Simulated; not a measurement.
**10 OCS in a periodic box: molecular dynamics**

Purpose: to see how the packed molecules move, order and perhaps react. The start is relaxed first. Runs: 140 steps of 1 fs under a Langevin thermostat at 1500 K; 230 steps of 1 fs under a Nosé-Hoover thermostat at 1500 K. The molecules were packed at random to 1.335 g/cm³.

Program: an electronic-structure code. Level of theory: DFT PBE+D3(BJ), plane waves, PAW, scalar-relativistic, no spin polarisation. These are calculated values, not measurements.

## Step 1: The structure to begin with

The cell holds 30 atoms (C10O10S10): a = 9.073 Å, b = 9.073 Å, c = 9.073 Å, α = 90.00°, β = 90.00°, γ = 90.00°.

Its coordinates follow in the input file.

## Step 2: Relaxing the start

The input, input.yaml:

```yaml
accuracy: low
crystal:
  lattice:
    - [9.073473, 0.0, 0.0]
    - [0.0, 9.073473, 0.0]
    - [0.0, 0.0, 9.073473]
  atoms:
    - { symbol: O, position: [0.7492648, 0.7722085, 0.1443169] }
    - { symbol: C, position: [0.7415546, 0.6786019, 0.2340689] }
    - { symbol: S, position: [0.7313158, 0.5542989, 0.3532533] }
    - { symbol: O, position: [0.1749244, 0.7078626, 1.0459738] }
    - { symbol: C, position: [0.2217927, 0.678533, 0.9284144] }
    - { symbol: S, position: [0.2840305, 0.6395854, 0.7723039] }
    - { symbol: O, position: [0.030375, 0.4120772, 0.5777355] }
    - { symbol: C, position: [0.0424622, 0.4121233, 0.4483872] }
    - { symbol: S, position: [0.0585133, 0.4121844, 0.2766219] }
    - { symbol: O, position: [1.0238268, 1.0038811, 1.056849] }
    - { symbol: C, position: [0.9814315, 0.9518248, 0.9456292] }
    - { symbol: S, position: [0.9251335, 0.8826976, 0.7979371] }
    - { symbol: O, position: [0.623171, 0.2033346, 0.1268541] }
    - { symbol: C, position: [0.623522, 0.2048033, 0.2567571] }
    - { symbol: S, position: [0.6239883, 0.2067536, 0.4292591] }
    - { symbol: O, position: [0.565445, 0.1194208, 0.8192789] }
    - { symbol: C, position: [0.5089597, 0.0355106, 0.9007992] }
    - { symbol: S, position: [0.4339512, -0.0759163, 1.0090524] }
    - { symbol: O, position: [0.2908539, 0.1460998, 0.2657758] }
    - { symbol: C, position: [0.2698436, 0.1280874, 0.3927057] }
    - { symbol: S, position: [0.2419435, 0.1041684, 0.5612596] }
    - { symbol: O, position: [0.8128919, 0.4037615, 0.9081121] }
    - { symbol: C, position: [0.7408797, 0.4917064, 0.8452074] }
    - { symbol: S, position: [0.6452525, 0.6084911, 0.7616745] }
    - { symbol: O, position: [0.0804213, 0.8403832, 0.4527437] }
    - { symbol: C, position: [0.2041292, 0.8007429, 0.4513] }
    - { symbol: S, position: [0.3684045, 0.7481034, 0.4493828] }
    - { symbol: O, position: [0.3849465, 0.2831895, 0.9086343] }
    - { symbol: C, position: [0.4399599, 0.3701614, 0.9879216] }
    - { symbol: S, position: [0.5130139, 0.485654, 1.0932095] }
basis:
  ecutwfc: 420.0
kpoints:
  mp_grid: { grid: [1, 1, 1] }
hamiltonian:
  xc: pbe
  dispersion: d3bj
scf:
  occupations: { method: fermi_dirac, width: 0.05 }
  lower_state_search: "off"
relax:
  f_tol: 0.3
  max_steps: 15
  adjacent_minimum: "off"
```

Started as:

```
$ dft run input.yaml --threads 1 --pin off --max-ram 3072MiB --backend cpu --events-out ev --progress --plain --runs-dir out
```

The log of the run, shortened:

```text
Warning: RAYON_NUM_THREADS=1 ignored (pool sized by the plan → 1); use --threads N
[...]
Pseudopotentials: kind: paw
Pseudopotential: O, paw, valence charge 6, recommended cutoff 420 eV (normal), O.paw
Pseudopotential: C, paw, valence charge 4, recommended cutoff 420 eV (normal), C.paw
Pseudopotential: S, paw, valence charge 6, recommended cutoff 420 eV (normal), S.paw
Functional definition: PBE
[...]
Crystal: 30 atoms, lattice volume = 747.000 Å³
Basis set: ecut = 420 eV, 14531 PW (Γ), exchange–correlation on 128×128×128 points (8 copies of the dense FFT grid, shifted against one another)
Bands: 110, of which v1, the nominal top of the filled ones, is band 80 counted from 1 (79 counted from 0)
Symmetry: 1 space group operations
Space group: P1 (ITA 1), of the structure as read, at distance tolerance 9.1e-5 Å
k-points: 1
[...]
SCF iter   1: F=—  HF=-17196.165783 eV  |F-HF|=—  |Δ(HF+E_count)|=         —  Δρ=3.65e-3  dr2=1.78e-1  ethr=1.77e-3  ⟨swp⟩=6.0  Hψ=503  notcnv=0  defer=1
[...]
relax step   1: F+E_penalty+E_count = -17196.11553996 eV  Δ(F+E_penalty+E_count) = +0.000e0 eV  max|allowed force component| = 1.551e0 eV/Å  Δτ_max = 0.0000 Å  (7 SCF iters, dr2 threshold 1.00e-4 eV, accepted)
[...]
relax step   4: F+E_penalty+E_count = -17197.56085703 eV  Δ(F+E_penalty+E_count) = -2.192e-1 eV  max|allowed force component| = 6.644e-1 eV/Å  Δτ_max = 0.1943 Å  (11 SCF iters, accepted)
[...]
relax step   5: F+E_penalty+E_count = -17197.69963622 eV  Δ(F+E_penalty+E_count) = -1.388e-1 eV  max|allowed force component| = 4.405e-1 eV/Å  Δτ_max = 0.2000 Å  (7 SCF iters, dr2 threshold 1.00e-4 eV, accepted)
```

## Step 3: The output, continued: start relaxed

Output, continued:

```text
preconditioner: auto → Resta (q_TF=auto, 2.110 Å⁻¹)  ε∞=3.3  [insulator: Δε(μ)=4.489 eV  Ē_g=10.610 eV  σ=0.050 eV  W_gap=1.00  n_scr=122 (ndim 8)  ℏωp=16.1 eV  f_vac=0.212  D(μ)=0.00/eV (n_scr^D=0)  ε∞_Penn≈3.3]
relax step   6: F+E_penalty+E_count = -17197.77103551 eV  Δ(F+E_penalty+E_count) = -7.140e-2 eV  max|allowed force component| = 4.889e-1 eV/Å  Δτ_max = 0.1950 Å  (11 SCF iters, accepted)
preconditioner: auto → Resta (q_TF=auto, 2.110 Å⁻¹)  ε∞=3.3  [insulator: Δε(μ)=4.500 eV  Ē_g=10.602 eV  σ=0.050 eV  W_gap=1.00  n_scr=122 (ndim 8)  ℏωp=16.1 eV  f_vac=0.208  D(μ)=0.00/eV (n_scr^D=0)  ε∞_Penn≈3.3]
relax step   7: F+E_penalty+E_count = -17197.80559928 eV  Δ(F+E_penalty+E_count) = -3.456e-2 eV  max|allowed force component| = 5.286e-1 eV/Å  Δτ_max = 0.1921 Å  (6 SCF iters, dr2 threshold 1.00e-4 eV, accepted)
preconditioner: auto → Resta (q_TF=auto, 2.110 Å⁻¹)  ε∞=3.3  [insulator: Δε(μ)=4.512 eV  Ē_g=10.612 eV  σ=0.050 eV  W_gap=1.00  n_scr=122 (ndim 8)  ℏωp=16.1 eV  f_vac=0.207  D(μ)=0.00/eV (n_scr^D=0)  ε∞_Penn≈3.3]
relax step   8: F+E_penalty+E_count = -17197.82996933 eV  Δ(F+E_penalty+E_count) = -2.437e-2 eV  max|allowed force component| = 4.851e-1 eV/Å  Δτ_max = 0.1471 Å  (6 SCF iters, dr2 threshold 1.00e-4 eV, accepted)
preconditioner: auto → Resta (q_TF=auto, 2.110 Å⁻¹)  ε∞=3.3  [insulator: Δε(μ)=4.526 eV  Ē_g=10.631 eV  σ=0.050 eV  W_gap=1.00  n_scr=122 (ndim 8)  ℏωp=16.1 eV  f_vac=0.205  D(μ)=0.00/eV (n_scr^D=0)  ε∞_Penn≈3.3]
relax step   9: F+E_penalty+E_count = -17197.85417999 eV  Δ(F+E_penalty+E_count) = -2.421e-2 eV  max|allowed force component| = 4.444e-1 eV/Å  Δτ_max = 0.1909 Å  (7 SCF iters, dr2 threshold 1.00e-4 eV, accepted)
preconditioner: auto → Resta (q_TF=auto, 2.110 Å⁻¹)  ε∞=3.3  [insulator: Δε(μ)=4.564 eV  Ē_g=10.640 eV  σ=0.050 eV  W_gap=1.00  n_scr=122 (ndim 8)  ℏωp=16.1 eV  f_vac=0.205  D(μ)=0.00/eV (n_scr^D=0)  ε∞_Penn≈3.3]
relax step  10: F+E_penalty+E_count = -17197.86700465 eV  Δ(F+E_penalty+E_count) = -1.282e-2 eV  max|allowed force component| = 5.194e-1 eV/Å  Δτ_max = 0.1430 Å  (6 SCF iters, dr2 threshold 1.00e-4 eV, accepted)
preconditioner: auto → Resta (q_TF=auto, 2.110 Å⁻¹)  ε∞=3.3  [insulator: Δε(μ)=4.584 eV  Ē_g=10.640 eV  σ=0.050 eV  W_gap=1.00  n_scr=122 (ndim 8)  ℏωp=16.1 eV  f_vac=0.205  D(μ)=0.00/eV (n_scr^D=0)  ε∞_Penn≈3.3]
relax step  11: F+E_penalty+E_count = -17197.87714200 eV  Δ(F+E_penalty+E_count) = -1.014e-2 eV  max|allowed force component| = 3.910e-1 eV/Å  Δτ_max = 0.0736 Å  (6 SCF iters, dr2 threshold 1.00e-4 eV, accepted)
preconditioner: auto → Resta (q_TF=auto, 2.110 Å⁻¹)  ε∞=3.3  [insulator: Δε(μ)=4.595 eV  Ē_g=10.659 eV  σ=0.050 eV  W_gap=1.00  n_scr=122 (ndim 8)  ℏωp=16.1 eV  f_vac=0.204  D(μ)=0.00/eV (n_scr^D=0)  ε∞_Penn≈3.3]
relax step  12: F+E_penalty+E_count = -17197.88132459 eV  Δ(F+E_penalty+E_count) = -4.183e-3 eV  max|allowed force component| = 1.495e-1 eV/Å  Δτ_max = 0.1711 Å  (10 SCF iters, accepted)
Free energy (F): -17197.881325 eV
Harris-Foulkes:  -17197.881325 eV  (|F-HF|=1.42e-8)
Internal energy: -17197.881325 eV  (E = F + TS)
E sigma→0 (E₀):  -17197.881325 eV
Fermi energy:    0.846382 eV
--- Per-component energies (eV) ---
  E_band       = -1348.017517
  E_kinetic    = 3653.751304
  E_local      = -10971.599031  (includes V_loc(G=0)·N_el)
  E_nonlocal   = 1055.393288
  E_hartree    = 3870.611786
  E_xc         = -2148.000293
  E_vxc        = -2352.373376  (∫ρ·V_xc dr)
  E_paw        = -8576.927695  (= ΣΔE_a)
  E_vpaw       = -474.437829  (= ΣTr[D̂ρ^β])
  E_aug_tail   = 0.024442  (compensation charges beyond the density's cutoff)
  E_ewald      = -4078.447479
  E_disp       = -2.687648  (pairwise vdW)
  E_smearing   = -0.000000  (= −TS)
  E_closure    = 0.000000  (closes the sum)
  Σ components = -17197.881325   (vs F -17197.881325, Δ=0.00e0)
--- Forces (eV/Å), atoms counted from 1 ---
  atom   1  O      0.01184626     0.05680242    -0.09775476
  atom   2  C      0.02975111    -0.04015562     0.07383661
  atom   3  S     -0.03924813    -0.01921925     0.01516284
  atom   4  O      0.00533279     0.02338592     0.03138606
  atom   5  C     -0.03388525    -0.01430358    -0.00774467
[...]
  atom   6  S      0.02419617    -0.00105601    -0.03160645
  atom   7  O     -0.00810071     0.01463776     0.01068279
  atom   8  C     -0.00900347    -0.01685103     0.01357325
  atom   9  S      0.00127864     0.00201248    -0.01511156
  atom  10  O      0.02123973     0.02414905     0.10874386
  atom  11  C     -0.01163262    -0.01869694    -0.09027412
  atom  12  S     -0.00212241    -0.00912374    -0.01829192
  atom  13  O      0.00239788    -0.02488042     0.00142510
  atom  14  C     -0.00823421     0.03206781     0.08467816
  atom  15  S      0.00042411    -0.00653097    -0.10051282
  atom  16  O      0.05020188     0.03746783    -0.05130198
  atom  17  C     -0.08097682    -0.07526728     0.05682153
  atom  18  S      0.02366314     0.02444535    -0.00234022
  atom  19  O      0.00647789     0.00442536    -0.03462706
  atom  20  C     -0.01343931    -0.02232371     0.06927753
  atom  21  S      0.00788544     0.01725801    -0.10018150
  atom  22  O     -0.03226231     0.01693467    -0.02701603
  atom  23  C      0.04589413    -0.02323980     0.04023122
  atom  24  S     -0.02335365    -0.00118580    -0.01276871
  atom  25  O      0.05637902    -0.03421458    -0.00107964
  atom  26  C      0.00292569     0.01549364    -0.00685937
  atom  27  S     -0.05383141     0.02754174     0.00829634
  atom  28  O      0.03977812     0.06295776     0.14948425
  atom  29  C      0.03206955     0.00993088    -0.01587354
  atom  30  S     -0.04564801    -0.06247351    -0.05027505
  max |Σ_I F_I| component: 1.99e-5 eV/Å
--- Relaxed structure (12 steps of the walk, 12 accepted, 0 SCFs on fresh bases) ---
  F+E_penalty+E_count = -17197.88132459 eV   max|allowed force component| = 1.495e-1 eV/Å
  atoms:
    - { symbol: O, position: [0.7880047110573538, 0.7996711827188031, 0.12865907339408658] }
    - { symbol: C, position: [0.7481461454737653, 0.7378628139895368, 0.23391355787267012] }
    - { symbol: S, position: [0.6968747272464426, 0.6548433686685664, 0.3763945420180094] }
    - { symbol: O, position: [0.10326186157993944, 0.6891921164533337, 1.0307221506145903] }
    - { symbol: C, position: [0.15177477550587437, 0.6486166591379973, 0.9185822098601504] }
    - { symbol: S, position: [0.21573912500462525, 0.594511526626055, 0.7679920997185954] }
    - { symbol: O, position: [-0.04355871916782771, 0.4258442121501185, 0.5557958419676613] }
    - { symbol: C, position: [-0.009981142368555452, 0.409607522243715, 0.4324772867663575] }
    - { symbol: S, position: [0.033667824687476644, 0.3882140250609846, 0.26718561850374123] }
    - { symbol: O, position: [1.0484197052228281, 1.070525222363767, 1.067629438702303] }
    - { symbol: C, position: [1.0210814947878046, 1.036322577661029, 0.9467537992148839] }
    - { symbol: S, position: [0.98541321871455, 0.990553233318559, 0.7841864875110252] }
    - { symbol: O, position: [0.7063603270565116, 0.1630850910831249, 0.1414706775755615] }
    - { symbol: C, position: [0.711480849064251, 0.14114640972254733, 0.26820837021148053] }
    - { symbol: S, position: [0.7166312780379888, 0.11319196290831274, 0.4387318133846828] }
    - { symbol: O, position: [0.6003583481809388, 0.013609975866291453, 0.7999400487190674] }
    - { symbol: C, position: [0.5254408920961107, -0.03759293576177915, 0.8910741590763216] }
    - { symbol: S, position: [0.4236183556228203, -0.10625668436268319, 1.012464528056351] }
    - { symbol: O, position: [0.3383409682967182, 0.12565265037312057, 0.3072233002531036] }
    - { symbol: C, position: [0.3231548041053992, 0.16099327542226752, 0.4300861467080457] }
    - { symbol: S, position: [0.30311746917871285, 0.2056529890491123, 0.5956856826851615] }
    - { symbol: O, position: [0.8649652700153575, 0.43389030408254914, 0.9129122031814085] }
    - { symbol: C, position: [0.7738612617860333, 0.500414170925554, 0.8509196630817121] }
    - { symbol: S, position: [0.6517313994664948, 0.5912879721334522, 0.769708992750158] }
    - { symbol: O, position: [0.03484859222815323, 0.8655069446167332, 0.41368511197551017] }
    - { symbol: C, position: [0.14885179153146721, 0.8066479201480088, 0.40311323221262946] }
    - { symbol: S, position: [0.30211525711790904, 0.7282441268735805, 0.3889932713868824] }
    - { symbol: O, position: [0.33807372187299595, 0.2582851961772772, 0.9283702395632414] }
    - { symbol: C, position: [0.38514488735603747, 0.34319954905095734, 1.0131116963556934] }
    - { symbol: S, position: [0.4492634992418223, 0.45761092129910846, 1.1254276566789159] }
```

Run time: 72 s. Hardware: 1 thread of Arm Neoverse V2, shared host; peak memory 0.62 GiB.

The steps of the relaxation:

```csv
step,energy from step 1 (eV/cell),largest force component (eV/Å)
1,0.0000,1.5512
2,-0.7984,0.4246
3,-1.2261,0.4992
4,-1.4453,0.6644
5,-1.5841,0.4405
6,-1.6555,0.4889
7,-1.6901,0.5286
8,-1.7144,0.4850
9,-1.7386,0.4444
10,-1.7515,0.5194
11,-1.7616,0.3910
12,-1.7658,0.1495
```

Step 1 is the start.

The atom that moved most is S15, by 1.20 Å.

## Step 4: Run 1

140 steps of 1 fs under a Langevin thermostat at 1500 K, from the relaxed start.

The input, input.yaml:

```yaml
accuracy: low
crystal:
  lattice:
    - [9.073473, 0.0, 0.0]
    - [0.0, 9.073473, 0.0]
    - [0.0, 0.0, 9.073473]
  atoms:
    - { symbol: O, position: [0.78800471, 0.79967118, 0.12865907] }
    - { symbol: C, position: [0.74814615, 0.73786281, 0.23391356] }
    - { symbol: S, position: [0.69687473, 0.65484337, 0.37639454] }
    - { symbol: O, position: [0.10326186, 0.68919212, 1.03072215] }
    - { symbol: C, position: [0.15177478, 0.64861666, 0.91858221] }
    - { symbol: S, position: [0.21573913, 0.59451153, 0.7679921] }
    - { symbol: O, position: [-0.04355872, 0.42584421, 0.55579584] }
    - { symbol: C, position: [-0.00998114, 0.40960752, 0.43247729] }
    - { symbol: S, position: [0.03366782, 0.38821403, 0.26718562] }
    - { symbol: O, position: [1.04841971, 1.07052522, 1.06762944] }
    - { symbol: C, position: [1.02108149, 1.03632258, 0.9467538] }
    - { symbol: S, position: [0.98541322, 0.99055323, 0.78418649] }
    - { symbol: O, position: [0.70636033, 0.16308509, 0.14147068] }
    - { symbol: C, position: [0.71148085, 0.14114641, 0.26820837] }
    - { symbol: S, position: [0.71663128, 0.11319196, 0.43873181] }
    - { symbol: O, position: [0.60035835, 0.01360998, 0.79994005] }
    - { symbol: C, position: [0.52544089, -0.03759294, 0.89107416] }
    - { symbol: S, position: [0.42361836, -0.10625668, 1.01246453] }
    - { symbol: O, position: [0.33834097, 0.12565265, 0.3072233] }
    - { symbol: C, position: [0.3231548, 0.16099328, 0.43008615] }
    - { symbol: S, position: [0.30311747, 0.20565299, 0.59568568] }
    - { symbol: O, position: [0.86496527, 0.4338903, 0.9129122] }
    - { symbol: C, position: [0.77386126, 0.50041417, 0.85091966] }
    - { symbol: S, position: [0.6517314, 0.59128797, 0.76970899] }
    - { symbol: O, position: [0.03484859, 0.86550694, 0.41368511] }
    - { symbol: C, position: [0.14885179, 0.80664792, 0.40311323] }
    - { symbol: S, position: [0.30211526, 0.72824413, 0.38899327] }
    - { symbol: O, position: [0.33807372, 0.2582852, 0.92837024] }
    - { symbol: C, position: [0.38514489, 0.34319955, 1.0131117] }
    - { symbol: S, position: [0.4492635, 0.45761092, 1.12542766] }
basis:
  ecutwfc: 420.0
kpoints:
  mp_grid: { grid: [1, 1, 1] }
hamiltonian:
  xc: pbe
  dispersion: d3bj
scf:
  occupations: { method: fermi_dirac, width: 0.05 }
  lower_state_search: "off"
md:
  timestep: 1
  n_steps: 140
  ensemble: nvt_langevin
  temperature: 1500.0
  initial_velocities: maxwell_boltzmann
  seed: 412809
  friction: 0.02
```

Started as:

```
$ dft run input.yaml --threads 1 --pin off --max-ram 3072MiB --backend cpu --events-out ev --progress --plain --runs-dir out
```

The log of the run, shortened:

```text
Warning: md: disabling space-group detection — thermal motion breaks the input geometry's symmetry, so no spatial operation reduces the k-mesh or symmetrises the density; time reversal is kept, so that k and −k are solved as one point where they differ and the mesh holds both, and exact [...]
Warning: RAYON_NUM_THREADS=1 ignored (pool sized by the plan → 1); use --threads N
[...]
[... 3 set-up lines as earlier in the session ...]
[...]
md step     2: t =     2.00 fs  T =  1336.8 K  F+E_penalty+E_count = -17197.56956547 eV  E_kin = 5.183959 eV  (10 SCF iters)
[...]
md step     4: t =     4.00 fs  T =  1338.0 K  F+E_penalty+E_count = -17197.16453510 eV  E_kin = 5.188639 eV  (10 SCF iters)
[...]
md step     6: t =     6.00 fs  T =  1414.2 K  F+E_penalty+E_count = -17197.03226929 eV  E_kin = 5.484045 eV  (8 SCF iters)
[...]
md step     8: t =     8.00 fs  T =  1479.6 K  F+E_penalty+E_count = -17196.82663557 eV  E_kin = 5.737480 eV  (8 SCF iters)
md step     9: t =     9.00 fs  T =  1422.6 K  F+E_penalty+E_count = -17196.59268544 eV  E_kin = 5.516678 eV  (8 SCF iters)
```

## Step 5: The output, continued: dynamics from the start

Output, continued, shortened:

```text
md step    10: t =    10.00 fs  T =  1377.4 K  F+E_penalty+E_count = -17196.29646989 eV  E_kin = 5.341206 eV  (10 SCF iters)
[...]
md step    24: t =    24.00 fs  T =  1184.5 K  F+E_penalty+E_count = -17195.62395782 eV  E_kin = 4.593261 eV  (8 SCF iters)
[...]
md step    38: t =    38.00 fs  T =  1369.6 K  F+E_penalty+E_count = -17195.18986077 eV  E_kin = 5.310852 eV  (8 SCF iters)
[...]
  atom   3  S     -2.01121794    -1.61059609     7.61594268
  atom   4  O     -0.31365079    -0.69530646    -0.36373901
  atom   5  C     -2.07526360    -0.39454738     8.26738057
  atom   6  S      2.76236766     0.31303336    -7.96430955
  atom   7  O      0.88577909    -0.63402113    -0.15334720
  atom   8  C     -1.26832070     0.89245626     1.00359950
[...]
--- Band table (eV) ---
[...]
--- MD trajectory: 140 steps, t = 0.0 → 140.0 fs ---
  final state: T = 1646.0 K   F+E_penalty+E_count = -17192.81066129 eV   E_kin = 6.382759 eV
```

Run time: 12 min. Hardware: 1 thread of Arm Neoverse V2, shared host; peak memory 0.65 GiB.

## Step 6: The trajectory

One step in 11; energies are changes from step 0; msd is the mean square displacement from the start, the centre of mass held:

```csv
time (fs),T (K),potential energy change (meV/atom),msd S (Å²),msd O (Å²),msd C (Å²)
0.0,1450,0.0,0.000,0.000,0.000
11.0,1211,62.7,0.013,0.024,0.025
22.0,1212,79.4,0.049,0.078,0.054
33.0,1447,70.6,0.106,0.137,0.081
44.0,1168,104.2,0.174,0.184,0.138
55.0,1243,139.9,0.225,0.221,0.166
66.0,1155,122.9,0.270,0.261,0.171
77.0,1648,121.9,0.314,0.325,0.224
88.0,1618,141.6,0.378,0.388,0.244
99.0,1657,128.6,0.416,0.418,0.266
110.0,1514,147.9,0.458,0.456,0.345
121.0,1297,174.2,0.528,0.489,0.368
132.0,1628,142.3,0.602,0.495,0.370
140.0,1646,169.0,0.621,0.531,0.413
```

time (fs), T (K) and a bar:
```
      0.0       1450 #################
      6.0       1414 ###############
     12.0       1225 #######
     18.0       1098 ##
     24.0       1185 #####
     30.0       1339 ############
     37.0       1404 ###############
     43.0       1239 ########
     49.0       1060 
     55.0       1243 ########
     61.0       1322 ###########
     67.0       1190 ######
     73.0       1757 ##############################
     79.0       1472 ##################
     85.0       1534 ####################
     91.0       1542 #####################
     97.0       1592 #######################
    103.0       1478 ##################
    110.0       1514 ####################
    116.0       1642 #########################
    122.0       1306 ###########
    128.0       1474 ##################
    134.0       1651 #########################
    140.0       1646 #########################
```

Pair distribution over the second half of the run:

```csv
r (Å),g O–O,g O–C,g O–S
0.68,0.00,0.00,0.00
0.84,0.00,0.00,0.00
1.00,0.00,0.76,0.00
1.16,0.00,23.53,0.00
1.32,0.00,2.73,0.00
1.48,0.00,0.00,0.00
1.64,0.00,0.00,0.00
1.80,0.00,0.00,0.00
1.96,0.00,0.00,0.00
2.12,0.00,0.00,0.00
2.28,0.48,0.00,0.00
2.44,0.77,0.10,0.11
2.60,0.89,0.12,1.70
2.76,0.88,0.15,3.37
2.92,0.57,0.50,0.94
3.08,0.66,0.92,0.81
3.24,0.72,1.30,1.22
3.40,1.46,1.27,1.27
3.56,2.04,1.24,1.87
3.72,1.69,1.37,1.53
3.88,1.69,1.46,1.42
4.04,2.13,1.44,1.05
4.20,0.90,1.27,0.69
4.36,0.75,1.57,1.19
```

First peaks of g(r) (not always the tallest), and, where a minimum follows, the mean number of second-named atoms round a first-named one up to the next minimum:

```csv
pair,peak (Å),height,minimum (Å),neighbours
O–O,3.64,2.1,-,-
O–C,1.16,23.5,1.48,1.0
O–S,2.76,3.4,3.00,1.3
```

[end of part 1 of 2]
